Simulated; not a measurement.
# Nb3Br2: one candidate structure, part 3 of 4

Where does Nb3Br2 go from the start given, anti-corundum type (R-3c, No. 167)?

DFT PBE, scalar-relativistic, plane waves, PAW. The steps go on from the part before.

**4. Full relaxation**

input.yaml

```yaml
crystal:
  lattice:
    - [3.4501809083, 1.9919628762, 4.6756127563]
    - [-3.4501809083, 1.9919628762, 4.6756127563]
    - [0.0, -3.9839257523, 4.6756127563]
  atoms:
    - { symbol: Nb, position: [0.0041811894, 0.4958188106, 0.75] }
    - { symbol: Nb, position: [0.75, 0.0041811894, 0.4958188106] }
    - { symbol: Nb, position: [0.4958188106, 0.75, 0.0041811894] }
    - { symbol: Nb, position: [0.9958188106, 0.5041811894, 0.25] }
    - { symbol: Nb, position: [0.25, 0.9958188106, 0.5041811894] }
    - { symbol: Nb, position: [0.5041811894, 0.25, 0.9958188106] }
    - { symbol: Br, position: [0.8949928954, 0.8949928954, 0.8949928954] }
    - { symbol: Br, position: [0.6050071046, 0.6050071046, 0.6050071046] }
    - { symbol: Br, position: [0.1050071046, 0.1050071046, 0.1050071046] }
    - { symbol: Br, position: [0.3949928954, 0.3949928954, 0.3949928954] }
basis:
  ecutwfc: 420
kpoints:
  mp_grid: { grid: [6, 6, 6] }
hamiltonian:
  xc: pbe
scf:
  occupations: { method: gaussian, width: 0.1 }
output:
  forces: true
  stress: true
  eigenvalues: true
relax:
  adjacent_minimum: "off"
  f_tol: 0.01
  max_steps: 80
  cell: { stress_tol: 0.05 }
```

The run is started by

```sh
> dft run input.yaml --threads 1 --pin off --max-ram 2560MiB --backend cpu --events-out ev --progress --plain --runs-dir out
```

What it wrote:

```text
Warning: RAYON_NUM_THREADS=1 ignored (pool sized by the plan → 1); use --threads N
Engine: dft, aarch64-unknown-linux-gnu
Pseudopotentials: kind: paw
Pseudopotential: Nb, paw, valence charge 13, recommended cutoff 420 eV (normal), Nb.paw
Pseudopotential: Br, paw, valence charge 7, recommended cutoff 420 eV (normal), Br.paw
Functional definition: PBE
  parameter kappa = 0.804
  parameter beta = 0.06672455060314922
  exchange = pbe_x(kappa = kappa, mu = beta*pi^2/3)
  correlation = pbe_c(beta = beta)
Crystal: 10 atoms, lattice volume = 192.803 Å³
Basis set: ecut = 420 eV, 3771 PW (Γ), exchange–correlation on 90×90×90 points (8 copies of the dense FFT grid, shifted against one another)
Bands: 64, of which v1, the nominal top of the filled ones, is band 53 counted from 1 (52 counted from 0)
Symmetry: 12 space group operations
Space group: R-3c (ITA 167), of the structure as read, at distance tolerance 5.8e-5 Å
k-points: 32 of 216
Non-local potential: Nb, projectors of the file, l = 0: 3, l = 1: 2, l = 2: 2, l = 3: 1
Non-local potential: Br, projectors of the file, l = 0: 2, l = 1: 2, l = 2: 2
PAW form: soft (Blöchl's): semilocal exchange-correlation on the pseudo side does not see the compensation charge
PAW one-centre angular grid: Nb, 590 points (default); XC on 64 Gauss nodes
PAW one-centre angular grid: Br, 110 points (default); XC on 64 Gauss nodes
Initial density: superposition of atomic densities (neutral atoms: chi_scale 0, normalization atom), corrected by the library's trained network
Initial wavefunctions: pseudopotential atomic-orbital guess
Functional: x = pbe(κ = 0.804, μ = 0.2195149727645171), c = pbe(β = 0.06672455060314922)
SCF iter   1: F=—  HF=-38440.544170 eV  |F-HF|=—  |Δ(HF+E_count)|=         —  Δρ=7.14e-3  dr2=9.58e-2  ethr=1.77e-3  ⟨swp⟩=7.1  Hψ=8816  notcnv=0
preconditioner: auto → Kerker (q_TF=auto, 2.469 Å⁻¹)  [metal: Δε(μ)=0.027 eV  Ē_g=7.107 eV  σ=0.100 eV  W_gap=0.15  n_scr=50 (ndim 8)  ℏωp=20.4 eV  f_vac=0.000  D(μ)=6.90/eV (n_scr^D=56)]
SCF iter   2: F=—  HF=-38440.529938 eV  |F-HF|=—  |Δ(HF+E_count)|=   1.42e-2  Δρ=4.05e-3  dr2=3.23e-2  ethr=9.04e-5  ⟨swp⟩=2.0  Hψ=2782  notcnv=0
SCF iter   3: F=—  HF=-38440.523173 eV  |F-HF|=—  |Δ(HF+E_count)|=   6.76e-3  Δρ=6.80e-4  dr2=1.09e-3  ethr=3.04e-5  ⟨swp⟩=2.0  Hψ=2758  notcnv=0
SCF iter   4: F=—  HF=-38440.522986 eV  |F-HF|=—  |Δ(HF+E_count)|=   1.87e-4  Δρ=1.94e-4  dr2=6.53e-5  ethr=1.02e-6  ⟨swp⟩=2.0  Hψ=2810  notcnv=0
SCF iter   5: F=—  HF=-38440.522750 eV  |F-HF|=—  |Δ(HF+E_count)|=   2.36e-4  Δρ=3.39e-5  dr2=2.48e-6  ethr=6.16e-8  ⟨swp⟩=2.4  Hψ=3217  notcnv=0
SCF iter   6: F=—  HF=-38440.522750 eV  |F-HF|=—  |Δ(HF+E_count)|=   7.87e-8  Δρ=8.81e-6  dr2=1.80e-7  ethr=2.34e-9  ⟨swp⟩=2.2  Hψ=2745  notcnv=0
SCF iter   7: F=-38440.522750 eV  HF=-38440.522750 eV  |F-HF|=5.82e-11  |Δ(HF+E_count)|=   5.50e-9  Δρ=1.50e-6  dr2=4.24e-9  ethr=9.43e-11  ⟨swp⟩=10.6  Hψ=8481  notcnv=0
SCF 1 converged in 7 iterations: F = -38440.522750 eV  dr2 = 4.24e-9
relax step   1: F+E_penalty+E_count = -38440.52274969 eV  Δ(F+E_penalty+E_count) = +0.000e0 eV  max|allowed force component| = 4.293e-2 eV/Å  Δτ_max = 0.0000 Å  P = -0.170 GPa  Ω = 192.803 Å³  (7 SCF iters, dr2 threshold 1.00e-7 eV, accepted)
Crystal: 10 atoms, lattice volume = 191.856 Å³
Basis set: ecut = 420 eV, 3741 PW (Γ), exchange–correlation on 90×90×90 points (8 copies of the dense FFT grid, shifted against one another)
Initial density: handed on by an earlier stage of this run
Initial wavefunctions: those handed on with the density
iter 1 solved again at ethr=2.03e-5 eV; its pass at ethr=3.10e-3 eV (dr2=2.15e-2 eV) is discarded
SCF iter   1: F=—  HF=-38440.526591 eV  |F-HF|=—  |Δ(HF+E_count)|=         —  Δρ=2.07e-3  dr2=2.09e-2  ethr=2.03e-5  ⟨swp⟩=2.2  Hψ=8569  notcnv=0
preconditioner: auto → Kerker (q_TF=auto, 2.471 Å⁻¹)  [metal: Δε(μ)=0.023 eV  Ē_g=7.151 eV  σ=0.100 eV  W_gap=0.13  n_scr=50 (ndim 8)  ℏωp=20.4 eV  f_vac=0.000  D(μ)=7.03/eV (n_scr^D=56)]
SCF iter   2: F=—  HF=-38440.523416 eV  |F-HF|=—  |Δ(HF+E_count)|=   3.17e-3  Δρ=1.20e-3  dr2=7.80e-3  ethr=1.97e-5  ⟨swp⟩=1.0  Hψ=2048  notcnv=0
SCF iter   3: F=—  HF=-38440.521451 eV  |F-HF|=—  |Δ(HF+E_count)|=   1.96e-3  Δρ=1.99e-4  dr2=1.15e-4  ethr=7.36e-6  ⟨swp⟩=2.0  Hψ=2853  notcnv=0
SCF iter   4: F=—  HF=-38440.521188 eV  |F-HF|=—  |Δ(HF+E_count)|=   2.63e-4  Δρ=5.10e-5  dr2=6.50e-6  ethr=1.08e-7  ⟨swp⟩=2.0  Hψ=2888  notcnv=0
SCF iter   5: F=—  HF=-38440.521188 eV  |F-HF|=—  |Δ(HF+E_count)|=   4.21e-8  Δρ=1.14e-5  dr2=3.02e-7  ethr=6.13e-9  ⟨swp⟩=2.1  Hψ=2946  notcnv=0
SCF iter   6: F=-38440.521188 eV  HF=-38440.521188 eV  |F-HF|=2.19e-9  |Δ(HF+E_count)|=   1.81e-8  Δρ=2.20e-6  dr2=1.06e-8  ethr=1.09e-10  ⟨swp⟩=7.4  Hψ=8879  notcnv=0
SCF 2 converged in 6 iterations: F = -38440.521188 eV  dr2 = 1.06e-8
relax step   2: F+E_penalty+E_count = -38440.52118836 eV  Δ(F+E_penalty+E_count) = +1.561e-3 eV  max|allowed force component| = 4.722e-2 eV/Å  Δτ_max = 0.0121 Å  P = +0.657 GPa  Ω = 191.856 Å³  energy of the carried Pulay correction = +1.261e-4 eV  (6 SCF iters, dr2 threshold 1.15e-7 eV, rejected (line search))
Crystal: 10 atoms, lattice volume = 192.595 Å³
iter 1 solved again at ethr=6.61e-6 eV; its pass at ethr=3.10e-3 eV (dr2=7.00e-3 eV) is discarded
SCF iter   1: F=—  HF=-38440.525738 eV  |F-HF|=—  |Δ(HF+E_count)|=         —  Δρ=1.12e-3  dr2=6.81e-3  ethr=6.61e-6  ⟨swp⟩=2.1  Hψ=8213  notcnv=0
preconditioner: auto → Kerker (q_TF=auto, 2.470 Å⁻¹)  [metal: Δε(μ)=0.033 eV  Ē_g=7.149 eV  σ=0.100 eV  W_gap=0.18  n_scr=50 (ndim 8)  ℏωp=20.4 eV  f_vac=0.000  D(μ)=6.99/eV (n_scr^D=56)]
SCF iter   2: F=—  HF=-38440.524679 eV  |F-HF|=—  |Δ(HF+E_count)|=   1.06e-3  Δρ=6.58e-4  dr2=2.59e-3  ethr=6.43e-6  ⟨swp⟩=1.0  Hψ=2048  notcnv=0
SCF iter   3: F=—  HF=-38440.524039 eV  |F-HF|=—  |Δ(HF+E_count)|=   6.40e-4  Δρ=1.18e-4  dr2=3.54e-5  ethr=2.44e-6  ⟨swp⟩=2.0  Hψ=2852  notcnv=0
SCF iter   4: F=—  HF=-38440.524036 eV  |F-HF|=—  |Δ(HF+E_count)|=   3.70e-6  Δρ=2.95e-5  dr2=2.64e-6  ethr=3.34e-8  ⟨swp⟩=2.0  Hψ=2877  notcnv=0
SCF iter   5: F=—  HF=-38440.523803 eV  |F-HF|=—  |Δ(HF+E_count)|=   2.33e-4  Δρ=6.19e-6  dr2=8.98e-8  ethr=2.50e-9  ⟨swp⟩=2.0  Hψ=2936  notcnv=0
SCF iter   6: F=—  HF=-38440.523803 eV  |F-HF|=—  |Δ(HF+E_count)|=   5.92e-9  Δρ=1.14e-6  dr2=2.55e-9  ethr=8.48e-11  ⟨swp⟩=2.0  Hψ=3008  notcnv=0
SCF iter   7: F=—  HF=-38440.523803 eV  |F-HF|=—  |Δ(HF+E_count)|=  7.28e-12  Δρ=2.36e-7  dr2=1.02e-10  ethr=2.40e-12  ⟨swp⟩=2.0  Hψ=2926  notcnv=0
SCF iter   8: F=-38440.523803 eV  HF=-38440.523803 eV  |F-HF|=7.28e-12  |Δ(HF+E_count)|=  2.91e-11  Δρ=4.96e-8  dr2=6.44e-12  ethr=1.00e-12  ⟨swp⟩=5.1  Hψ=6862  notcnv=0
SCF 3 converged in 8 iterations: F = -38440.523803 eV  dr2 = 6.44e-12
relax step   3: F+E_penalty+E_count = -38440.52380283 eV  Δ(F+E_penalty+E_count) = -1.053e-3 eV  max|allowed force component| = 6.956e-3 eV/Å  Δτ_max = 0.0060 Å  P = +0.090 GPa  Ω = 192.595 Å³  energy of the carried Pulay correction = +2.754e-5 eV  (8 SCF iters, accepted)
Crystal: 10 atoms, lattice volume = 192.770 Å³
iter 1 solved again at ethr=1.94e-7 eV; its pass at ethr=3.10e-3 eV (dr2=2.06e-4 eV) is discarded
SCF iter   1: F=—  HF=-38440.524180 eV  |F-HF|=—  |Δ(HF+E_count)|=         —  Δρ=2.32e-4  dr2=1.81e-4  ethr=1.94e-7  ⟨swp⟩=3.0  Hψ=9266  notcnv=0
preconditioner: auto → Kerker (q_TF=auto, 2.469 Å⁻¹)  [metal: Δε(μ)=0.029 eV  Ē_g=7.140 eV  σ=0.100 eV  W_gap=0.16  n_scr=50 (ndim 8)  ℏωp=20.4 eV  f_vac=0.000  D(μ)=7.04/eV (n_scr^D=56)]
SCF iter   2: F=—  HF=-38440.524152 eV  |F-HF|=—  |Δ(HF+E_count)|=   2.75e-5  Δρ=1.33e-4  dr2=6.50e-5  ethr=1.71e-7  ⟨swp⟩=1.1  Hψ=2051  notcnv=0
SCF iter   3: F=—  HF=-38440.524136 eV  |F-HF|=—  |Δ(HF+E_count)|=   1.59e-5  Δρ=1.77e-5  dr2=1.11e-6  ethr=6.13e-8  ⟨swp⟩=2.0  Hψ=2852  notcnv=0
SCF iter   4: F=—  HF=-38440.523894 eV  |F-HF|=—  |Δ(HF+E_count)|=   2.42e-4  Δρ=5.02e-6  dr2=6.69e-8  ethr=1.05e-9  ⟨swp⟩=2.0  Hψ=2915  notcnv=0
iter 5 did not close the SCF: its close was put off for the readings that it lacked (scf_convergence_deferred on its scf_iter line)
SCF iter   5: F=-38440.523894 eV  HF=-38440.523894 eV  |F-HF|=1.60e-9  |Δ(HF+E_count)|=   1.62e-9  Δρ=1.53e-6  dr2=5.00e-9  ethr=6.31e-11  ⟨swp⟩=2.2  Hψ=3117  notcnv=0
SCF iter   6: F=-38440.523894 eV  HF=-38440.523894 eV  |F-HF|=2.18e-11  |Δ(HF+E_count)|=  3.42e-10  Δρ=2.92e-7  dr2=1.97e-10  ethr=4.72e-12  ⟨swp⟩=2.2  Hψ=6616  notcnv=0
SCF 4 converged in 6 iterations: F = -38440.523894 eV  dr2 = 1.97e-10
relax step   4: F+E_penalty+E_count = -38440.52389406 eV  Δ(F+E_penalty+E_count) = -9.122e-5 eV  max|allowed force component| = 3.849e-3 eV/Å  Δτ_max = 0.0014 Å  P = +0.009 GPa  Ω = 192.770 Å³  energy of the carried Pulay correction = +4.390e-6 eV  (6 SCF iters, dr2 threshold 3.22e-8 eV, accepted)
Initial wavefunctions: pseudopotential atomic-orbital guess (no wavefunctions were taken with the density)
iter 1 solved again at ethr=5.67e-7 eV; its pass at ethr=3.10e-3 eV (dr2=6.01e-4 eV) is discarded
SCF iter   1: F=—  HF=-38440.524115 eV  |F-HF|=—  |Δ(HF+E_count)|=         —  Δρ=4.03e-6  dr2=3.66e-9  ethr=5.67e-7  ⟨swp⟩=4.0  Hψ=14222  notcnv=0
eigensolver tolerance schedule: the retry pair's looser diagonalisation over-reported the residual by 164163.37 of it (diagonalisation noise at an unbounded share of the residual, at the tolerance the schedule requests for it); recorded, not acted on — ethr = c·dr2/N_el stays at c = 1.0e-1
preconditioner: auto → Kerker (q_TF=auto, 2.469 Å⁻¹)  [metal: Δε(μ)=0.029 eV  Ē_g=7.139 eV  σ=0.100 eV  W_gap=0.16  n_scr=50 (ndim 8)  ℏωp=20.4 eV  f_vac=0.000  D(μ)=7.04/eV (n_scr^D=56)]
SCF iter   2: F=—  HF=-38440.523877 eV  |F-HF|=—  |Δ(HF+E_count)|=   2.38e-4  Δρ=2.04e-6  dr2=7.11e-10  ethr=3.45e-12  ⟨swp⟩=4.9  Hψ=6586  notcnv=0
SCF iter   3: F=—  HF=-38440.523877 eV  |F-HF|=—  |Δ(HF+E_count)|=   1.68e-8  Δρ=1.03e-6  dr2=2.07e-10  ethr=1.00e-12  ⟨swp⟩=1.7  Hψ=2125  notcnv=0
iter 4 did not close the SCF: its close was put off for the readings that it lacked (scf_convergence_deferred on its scf_iter line)
SCF iter   4: F=-38440.523877 eV  HF=-38440.523877 eV  |F-HF|=0.00e0  |Δ(HF+E_count)|=   5.44e-9  Δρ=5.77e-8  dr2=5.72e-12  ethr=1.00e-12  ⟨swp⟩=1.2  Hψ=2067  notcnv=0
iter 5 did not close the SCF: its close was put off for the readings that it lacked (scf_convergence_deferred on its scf_iter line)
SCF iter   5: F=-38440.523877 eV  HF=-38440.523877 eV  |F-HF|=0.00e0  |Δ(HF+E_count)|=  1.46e-11  Δρ=1.60e-8  dr2=4.89e-13  ethr=1.00e-12  ⟨swp⟩=1.2  Hψ=2053  notcnv=0
iter 6 did not close the SCF: its close was put off for the readings that it lacked (scf_convergence_deferred on its scf_iter line)
SCF iter   6: F=-38440.523877 eV  HF=-38440.523877 eV  |F-HF|=0.00e0  |Δ(HF+E_count)|=  1.46e-11  Δρ=4.03e-9  dr2=3.27e-14  ethr=1.00e-12  ⟨swp⟩=1.4  Hψ=2062  notcnv=0
iter 7 did not close the SCF: its close was put off for the readings that it lacked (scf_convergence_deferred on its scf_iter line)
SCF iter   7: F=-38440.523877 eV  HF=-38440.523877 eV  |F-HF|=1.46e-11  |Δ(HF+E_count)|=    0.00e0  Δρ=2.28e-9  dr2=7.24e-15  ethr=1.00e-12  ⟨swp⟩=1.3  Hψ=2078  notcnv=0
SCF iter   8: F=-38440.523877 eV  HF=-38440.523877 eV  |F-HF|=1.46e-11  |Δ(HF+E_count)|=  7.28e-12  Δρ=9.50e-10  dr2=1.23e-15  ethr=1.00e-12  ⟨swp⟩=3.4  Hψ=5459  notcnv=0
SCF 5 converged in 8 iterations: F = -38440.523877 eV  dr2 = 1.23e-15
relax step   5: F+E_penalty+E_count = -38440.52387690 eV  Δ(F+E_penalty+E_count) = +1.716e-5 eV  max|allowed force component| = 3.851e-3 eV/Å  Δτ_max = 0.0000 Å  P = +0.009 GPa  Ω = 192.770 Å³  stress off target by 4.50e-2 GPa  SCF on the basis re-selected at this cell (its energy is not comparable with the rows above)  (8 SCF iters)
basis re-selected at this cell: Δ(F+E_penalty+E_count) = +1.716e-5 eV, ΔP = +0.000 GPa vs the last step (what re-selecting the basis moved, of the pressure what is left beyond the Pulay correction that the steps carried, after the strain that the cell walked since its last selection, with what the two solves' SCF thresholds leave and, on support functions, any second-order correction that the steps lacked; it is no measure of the basis error at this ecutwfc). This SCF's stress stands 4.50e-2 GPa from its target on what of the cell is left free (relax.cell.stress_tol is 5.00e-2 GPa) and its largest allowed force component is 3.85e-3 eV/Å (relax.f_tol is 1.00e-2 eV/Å): within both
SCF converged after 8 iterations
Free energy (F): -38440.523877 eV
Harris-Foulkes:  -38440.523877 eV  (|F-HF|=1.46e-11)
Internal energy: -38440.488685 eV  (E = F + TS)
E sigma→0 (E₀):  -38440.506281 eV
Entropy (-TS):   -0.035192 eV (-3.519 meV/atom)
Fermi energy:    14.955105 eV
--- Per-component energies (eV) ---
  E_band       = -555.144723
  E_kinetic    = 2904.062478
  E_local      = -5765.208357  (includes V_loc(G=0)·N_el)
  E_nonlocal   = 1009.172142
  E_hartree    = 1839.617851
  E_xc         = -2107.038711
  E_vxc        = -1688.500047  (∫ρ·V_xc dr)
  E_paw        = -27431.042288  (= ΣΔE_a)
  E_vpaw       = -693.906692  (= ΣTr[D̂ρ^β])
  E_aug_tail   = 0.000052  (compensation charges beyond the density's cutoff)
  E_ewald      = -8890.051852
  E_smearing   = -0.035192  (= −TS)
  E_closure    = -0.000000  (closes the sum)
  Σ components = -38440.523877   (vs F -38440.523877, Δ=0.00e0)
--- Forces (eV/Å), atoms counted from 1 ---
  atom   1  Nb    -0.00352581     0.00000000     0.00000000
  atom   2  Nb     0.00176291    -0.00305344     0.00000000
  atom   3  Nb     0.00176291     0.00305344    -0.00000000
  atom   4  Nb     0.00352581     0.00000000    -0.00000000
  atom   5  Nb    -0.00176291     0.00305344    -0.00000000
  atom   6  Nb    -0.00176291    -0.00305344     0.00000000
  atom   7  Br     0.00000000    -0.00000000    -0.00385106
  atom   8  Br    -0.00000000     0.00000000     0.00385106
  atom   9  Br     0.00000000     0.00000000     0.00385106
  atom  10  Br     0.00000000    -0.00000000    -0.00385106
  max |Σ_I F_I| component: 1.49e-17 eV/Å
--- Stress (GPa, compression-positive) ---
       -0.009419      -0.000000      -0.000000
       -0.000000      -0.009419       0.000000
       -0.000000       0.000000       0.045035
  P = ⅓ Tr σ = 0.0087 GPa (0.087 kbar)
--- Band table (eV; the first three rows and the last of 32) ---
  k-point 0: bands = ["-40.3140", "-40.2576", "-40.2576", "-40.2495", "-40.2190", "-40.2190", "-16.7873", "-16.6998", "-16.6723", "-16.6723", "-16.6371", "-16.4913", "-16.4913", "-16.3154", "-16.3154", "-16.3037", "-16.2650", "-16.2650", "-16.2621", "-16.2621", "-16.2527", "-16.1327", "-16.1327", "-16.1023", "-3.8462", "-3.3972", "-2.9693", "-2.9116", "7.0679", "7.3179", "7.3179", "7.4315", "7.8550", "7.8550", "8.0859", "8.0859", "8.2867", "8.2867", "8.7094", "9.1230", "12.4157", "12.4428", "12.4428", "13.1312", "13.1312", "13.4014", "13.4248", "13.6583", "13.6583", "13.7522", "13.7522", "13.9434", "15.1073", "15.1929", "15.1929", "15.5647", "15.8077", "15.8077", "15.9619", "15.9619", "16.8665", "16.9071", "16.9071", "17.0107"]
  k-point 1: bands = ["-40.3111", "-40.2659", "-40.2556", "-40.2436", "-40.2210", "-40.2197", "-16.7782", "-16.6952", "-16.6760", "-16.6503", "-16.6454", "-16.4797", "-16.4749", "-16.3298", "-16.3231", "-16.3012", "-16.2900", "-16.2849", "-16.2519", "-16.2449", "-16.2416", "-16.1585", "-16.1304", "-16.1082", "-3.8015", "-3.4123", "-2.9735", "-2.9232", "6.9874", "7.2926", "7.3295", "7.3409", "7.8025", "7.8263", "7.9389", "8.0117", "8.3442", "8.3512", "8.9190", "9.1625", "12.3009", "12.3982", "12.6372", "13.0321", "13.2632", "13.5427", "13.6562", "13.6660", "13.7209", "13.7750", "13.9931", "14.1935", "14.9819", "15.0287", "15.3073", "15.3438", "15.6270", "16.0098", "16.1070", "16.3048", "16.4800", "16.5621", "16.8422", "16.9204"]
  k-point 2: bands = ["-40.3031", "-40.2785", "-40.2500", "-40.2391", "-40.2247", "-40.2216", "-16.7531", "-16.6933", "-16.6885", "-16.6758", "-16.5601", "-16.4488", "-16.4406", "-16.3655", "-16.3460", "-16.3329", "-16.3005", "-16.2932", "-16.2508", "-16.2323", "-16.2297", "-16.2220", "-16.1249", "-16.1134", "-3.6887", "-3.4632", "-2.9799", "-2.9509", "6.8871", "7.0481", "7.2598", "7.2710", "7.6866", "7.7666", "7.9397", "8.1091", "8.3346", "8.3476", "9.2046", "9.2647", "12.2984", "12.3385", "12.8214", "13.0634", "13.3855", "13.5128", "13.5544", "13.7448", "13.9707", "14.3262", "14.6097", "14.6958", "14.7400", "14.7937", "15.0892", "15.5849", "15.6168", "15.9086", "16.1160", "16.2293", "16.3723", "16.6500", "16.8024", "16.9878"]
  k-point 31: bands = ["-40.2818", "-40.2818", "-40.2384", "-40.2384", "-40.2384", "-40.2384", "-16.7246", "-16.7246", "-16.4736", "-16.4736", "-16.4736", "-16.4736", "-16.4491", "-16.4491", "-16.3535", "-16.3535", "-16.3535", "-16.3535", "-16.2455", "-16.2455", "-16.2455", "-16.2455", "-16.2302", "-16.2302", "-3.4489", "-3.4489", "-3.0537", "-3.0537", "6.6342", "6.6342", "7.4654", "7.4654", "7.4654", "7.4654", "8.2982", "8.2982", "8.2982", "8.2982", "9.4039", "9.4039", "12.8913", "12.8913", "12.8913", "12.8913", "13.4310", "13.4310", "13.4982", "13.4982", "13.4982", "13.4982", "13.9821", "13.9821", "15.4115", "15.4115", "15.4115", "15.4115", "15.8975", "15.8975", "16.5511", "16.5511", "16.5511", "16.5511", "17.0079", "17.0079"]
--- Relaxed structure (4 steps of the walk, 3 accepted, 1 SCFs on fresh bases) ---
  F+E_penalty+E_count = -38440.52387690 eV   max|allowed force component| = 3.851e-3 eV/Å   (the final SCF, on the basis selected at the relaxed cell)
  cell:  # Å, volume = 192.7696 Å³
    - [3.4472924370383486, 1.9902952165161434, 4.6826489910751725]
    - [-3.4472924370383486, 1.9902952165161434, 4.6826489910751725]
    - [-7.747550092125054e-35, -3.9805904329822113, 4.682648991096456]
  atoms:
    - { symbol: Nb, position: [0.003108164772329669, 0.49689183522767033, 0.75] }
    - { symbol: Nb, position: [0.7500000000000001, 0.00310816477232978, 0.49689183522767044] }
    - { symbol: Nb, position: [0.49689183522767044, 0.75, 0.00310816477232978] }
    - { symbol: Nb, position: [0.9968918352276704, 0.5031081647723298, 0.25] }
    - { symbol: Nb, position: [0.25000000000000017, 0.9968918352276706, 0.5031081647723298] }
    - { symbol: Nb, position: [0.5031081647723297, 0.24999999999999994, 0.9968918352276701] }
    - { symbol: Br, position: [0.8953378669540021, 0.8953378669540021, 0.8953378669540019] }
    - { symbol: Br, position: [0.6046621330459983, 0.6046621330459983, 0.6046621330459984] }
    - { symbol: Br, position: [0.10466213304599824, 0.10466213304599824, 0.10466213304599824] }
    - { symbol: Br, position: [0.39533786695400175, 0.39533786695400175, 0.3953378669540018] }
```

It took 2.2 min on 1 thread of Arm Neoverse V1, shared host; peak memory 0.61 GiB.

The steps of the relaxation:

| step | E - E(step 1) (eV/cell) | largest force component (eV/Å) | pressure (GPa) | volume (Å³) |
| --- | --- | --- | --- | --- |
| 1 | 0.0000 | 0.0429 | -0.17 | 192.80 |
| 2 | 0.0016 | 0.0472 | 0.66 | 191.86 |
| 3 | -0.0011 | 0.0070 | 0.09 | 192.60 |
| 4 | -0.0011 | 0.0038 | 0.01 | 192.77 |
| 5 | -0.0011 | 0.0039 | 0.01 | 192.77 |

Step 1 is the start. Step 5 repeats the geometry before it on a plane-wave basis chosen anew for that cell, so its energy need not be comparable with the rows above. Step 2 was tried and not accepted.

Lengths and angles in the start's conventional setting:

|  | before | after | change |
| --- | --- | --- | --- |
| a (Å) | 6.900 | 6.895 | -0.1 % |
| b (Å) | 6.900 | 6.895 | -0.1 % |
| c (Å) | 14.027 | 14.048 | +0.2 % |
| volume (Å³/atom) | 19.28 | 19.28 | 0.0 % |
| shortest distance (Å) | 2.634 | 2.636 | +0.1 % |
| space group (0.01 Å) | R-3c | R-3c | same |

The run keeps the 12 symmetry operations of the start, so it could not have lowered the symmetry.

[end of part 3 of 4]
